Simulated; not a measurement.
# Br2HSb: vertical and adiabatic energies of changing the electron count

Wanted for Br2HSb: vertical and adiabatic energies of changing the electron count. SMILES: [Br][SbH][Br].

Program: the Python package of the program. Level of theory: r2SCAN+D4/def2-SVP. These are calculated values, not measurements.

## (1) Starting point

Bond lengths: Br1–Sb2 2.519 Å, Sb2–Br3 2.544 Å, Sb2–H4 1.789 Å. Angles: Br1–Sb2–Br3 90.0°, Br1–Sb2–H4 94.3°, Br3–Sb2–H4 91.5°.

No structure file is read: the coordinates are typed or built in the script.

## (2) Script

File br2hsb.py:

```python
"""Vertical and adiabatic ionisation of Br2HSb."""

import itertools

import dft as az
from ase import Atoms
from ase.data import atomic_numbers, covalent_radii
import numpy as np

config = {
    "basis": "def2-SVP",
    "xc": "r2scan",
    "dispersion": "d4",
    "net_charge": 1,
}


def main() -> None:
    atoms = Atoms(["Br", "Sb", "Br", "H"], positions=[
        [-2.0554, -0.0032, -0.0793],
        [0.3168, 0.0231, -0.9277],
        [1.0075, -1.5397, 0.9573],
        [0.7867, 1.4595, 0.0294],
    ])
    mol = az.Crystal.molecule_from_ase(atoms)

    calculation = mol.calculation()
    calculation = calculation.basis(gaussian=config["basis"]).functional(config["xc"], dispersion=config["dispersion"])
    symbols = [site.symbol for site in mol.cartesian_sites]
    start = np.array([site.position_ang for site in mol.cartesian_sites], dtype=float)
    summary = calculation.relax(force_tolerance=0.01, max_steps=100).run().report
    end = np.array(summary["positions_ang"])

    minimum = az.Crystal.molecule()
    for symbol, place in zip(symbols, end):
        minimum = minimum.atom(symbol, place.tolist())
    ion = (
        minimum.calculation()
        .basis(gaussian=config["basis"])  # atom-centred Gaussian functions
        .functional(config["xc"], dispersion=config["dispersion"])
        .charge(config["net_charge"])  # electrons removed from the neutral system
        .spin("collinear", total=1)  # two spin channels
    )
    vertical = ion.run().report
    settled = ion.relax(force_tolerance=0.01, max_steps=80).run().report
    print(f"vertical ionisation energy   {vertical['free_energy_ev'] - summary['free_energy_ev']:.3f} eV")
    print(f"adiabatic, no zero point     {settled['free_energy_ev'] - summary['free_energy_ev']:.3f} eV")
    print(f"relaxation energy of the ion {vertical['free_energy_ev'] - settled['free_energy_ev']:.3f} eV")
    ionised = np.array(settled["positions_ang"])
    # pairs closer than 1.2 times the sum of covalent radii, before or after
    radius = [covalent_radii[atomic_numbers[s]] for s in symbols]
    span = lambda where, i, j: np.linalg.norm(where[i] - where[j])
    bonded = [(i, j) for i, j in itertools.combinations(range(len(symbols)), 2) if min(span(end, i, j), span(ionised, i, j)) < 1.2 * (radius[i] + radius[j])]
    print("pair        before    after (A)")
    for i, j in bonded:
        print(f"{symbols[i]}{i}-{symbols[j]}{j}".ljust(10), f"{span(end, i, j):8.4f} {span(ionised, i, j):8.4f}")


if __name__ == "__main__":
    main()
```

## (3) The calls as engine input

The engine receives this input (first run):

```yaml
crystal:
  periodic: [false, false, false]
  atoms:
    - { symbol: Br, position_ang: [-2.0554, -0.0032, -0.0793] }
    - { symbol: Sb, position_ang: [0.3168, 0.0231, -0.9277] }
    - { symbol: Br, position_ang: [1.0075, -1.5397, 0.9573] }
    - { symbol: H, position_ang: [0.7867, 1.4595, 0.0294] }
basis:
  gaussian:
    orbitals: def2-SVP
hamiltonian:
  xc: r2scan
  dispersion: d4
relax:
  f_tol: 0.01
  max_steps: 100
```

## (4) The run

The run is started by

```console
$ python br2hsb.py
```

The program printed:

```text
vertical ionisation energy   9.559 eV
adiabatic, no zero point     9.443 eV
relaxation energy of the ion 0.116 eV
pair        before    after (A)
Br0-Sb1      2.5346   2.4576
Sb1-Br2      2.5345   2.4576
Sb1-H3       1.7254   1.7233
```

Run time: 2.1 min. Hardware: 1 thread of Arm Neoverse V2, shared host; peak memory 0.33 GiB.

## (5) Inputs of later runs

The engine's inputs for the other runs:

Run 2, against run 1:

```diff
@@ -4,4 +4,4 @@
-    - { symbol: Br, position_ang: [-2.0554, -0.0032, -0.0793] }
-    - { symbol: Sb, position_ang: [0.3168, 0.0231, -0.9277] }
-    - { symbol: Br, position_ang: [1.0075, -1.5397, 0.9573] }
-    - { symbol: H, position_ang: [0.7867, 1.4595, 0.0294] }
+    - { symbol: Br, position_ang: [-2.1424186529163833, 0.1379156635774933, -0.16312836922669463] }
+    - { symbol: Sb, position_ang: [0.29166538343132836, -0.027735948490215746, -0.8500107716805838] }
+    - { symbol: Br, position_ang: [1.1894454281883866, -1.5611962329036475, 0.9572828740288771] }
+    - { symbol: H, position_ang: [0.7169078412966683, 1.39071651781637, 0.03555626687840145] }
@@ -14,3 +14,4 @@
-relax:
-  f_tol: 0.01
-  max_steps: 100
+magnetization:
+  spin_polarized: true
+  initial_magnetization: 1.0
+total_charge: 1.0
```

Run 3, against run 1:

```diff
@@ -4,4 +4,4 @@
-    - { symbol: Br, position_ang: [-2.0554, -0.0032, -0.0793] }
-    - { symbol: Sb, position_ang: [0.3168, 0.0231, -0.9277] }
-    - { symbol: Br, position_ang: [1.0075, -1.5397, 0.9573] }
-    - { symbol: H, position_ang: [0.7867, 1.4595, 0.0294] }
+    - { symbol: Br, position_ang: [-2.1424186529163833, 0.1379156635774933, -0.16312836922669463] }
+    - { symbol: Sb, position_ang: [0.29166538343132836, -0.027735948490215746, -0.8500107716805838] }
+    - { symbol: Br, position_ang: [1.1894454281883866, -1.5611962329036475, 0.9572828740288771] }
+    - { symbol: H, position_ang: [0.7169078412966683, 1.39071651781637, 0.03555626687840145] }
@@ -13,0 +14,4 @@
+magnetization:
+  spin_polarized: true
+  initial_magnetization: 1.0
+total_charge: 1.0
@@ -16 +20 @@
-  max_steps: 100
+  max_steps: 80
```

Lines on the test bed's own set-up are left out of the output.

## (6) The runs side by side

One row for each of the 3 runs:

```
run   kind of run             system  unpaired or total moment   energy (eV)  <S²>  SCF cycles in all  CPU time (s)
  1    relaxation             Br2HSb                   not set  -146633.6435  0.00                 55            26
  2  single point  Br2HSb, charge +1                         1  -146624.0844  0.76                 44            20
  3    relaxation  Br2HSb, charge +1                         1  -146624.2003  0.76                107            82
```

Totals carry meaning only in balanced differences at one level of theory.

## (7) How the relaxation of run 1 went

Step by step:

```
step  E - E(step 1) (eV)  largest force component (eV/Å)
   1              0.0000                          0.7958
   2             -0.0745                          0.7047
   3             -0.1093                          0.0951
   4             -0.1097                          0.0075
```

Step 1 is the start.

Before: Bond lengths: Br1–Sb2 2.519 Å, Sb2–Br3 2.544 Å, Sb2–H4 1.789 Å. Angles: Br1–Sb2–Br3 90.0°, Br1–Sb2–H4 94.3°, Br3–Sb2–H4 91.5°.

After: Bond lengths: Br1–Sb2 2.535 Å, Sb2–Br3 2.535 Å, Sb2–H4 1.725 Å. Angles: Br1–Sb2–Br3 100.7°, Br1–Sb2–H4 92.5°, Br3–Sb2–H4 92.5°.

## (8) Path of the relaxation of run 3

Relaxation path:

```
step  energy from step 1 (eV)  largest force component (eV/Å)
   1                   0.0000                          0.8547
   2                  -0.1064                          0.3342
   3                  -0.1135                          0.0637
   4                  -0.1159                          0.0163
   5                  -0.1159                          0.0051
```

Step 1 is the start.

Before: Bond lengths: Br1–Sb2 2.535 Å, Sb2–Br3 2.535 Å, Sb2–H4 1.725 Å. Angles: Br1–Sb2–Br3 100.7°, Br1–Sb2–H4 92.5°, Br3–Sb2–H4 92.5°.

After: Bond lengths: Br1–Sb2 2.458 Å, Sb2–Br3 2.458 Å, Sb2–H4 1.723 Å. Angles: Br1–Sb2–Br3 108.0°, Br1–Sb2–H4 102.4°, Br3–Sb2–H4 102.4°.

## (9) Summary of results

| quantity | value |
| --- | --- |
| vertical ionisation energy | 9.559 eV |
| adiabatic ionisation energy, no zero point | 9.443 eV |
| runs compared | 3 |

**Reading.** The ionisation energy is a difference of two total energies at the neutral geometry; letting the ion relax lowers it by 0.12 eV. In CPU time, run 3 cost about 4.2 times as much as run 2. Run 1: The relaxation took 3 moves; the largest shift is 0.186 Å, of atom 1 (Br). Run 3: After 4 moves the largest shift is 0.197 Å, of atom 2 (Sb). The energies are electronic: no zero-point or thermal terms, and the basis set is short of its limit. The product may relax into another structure. The relaxation finds the nearest minimum, so the adiabatic value is an upper bound. def2 sets replace the cores of elements past krypton by effective core potentials.
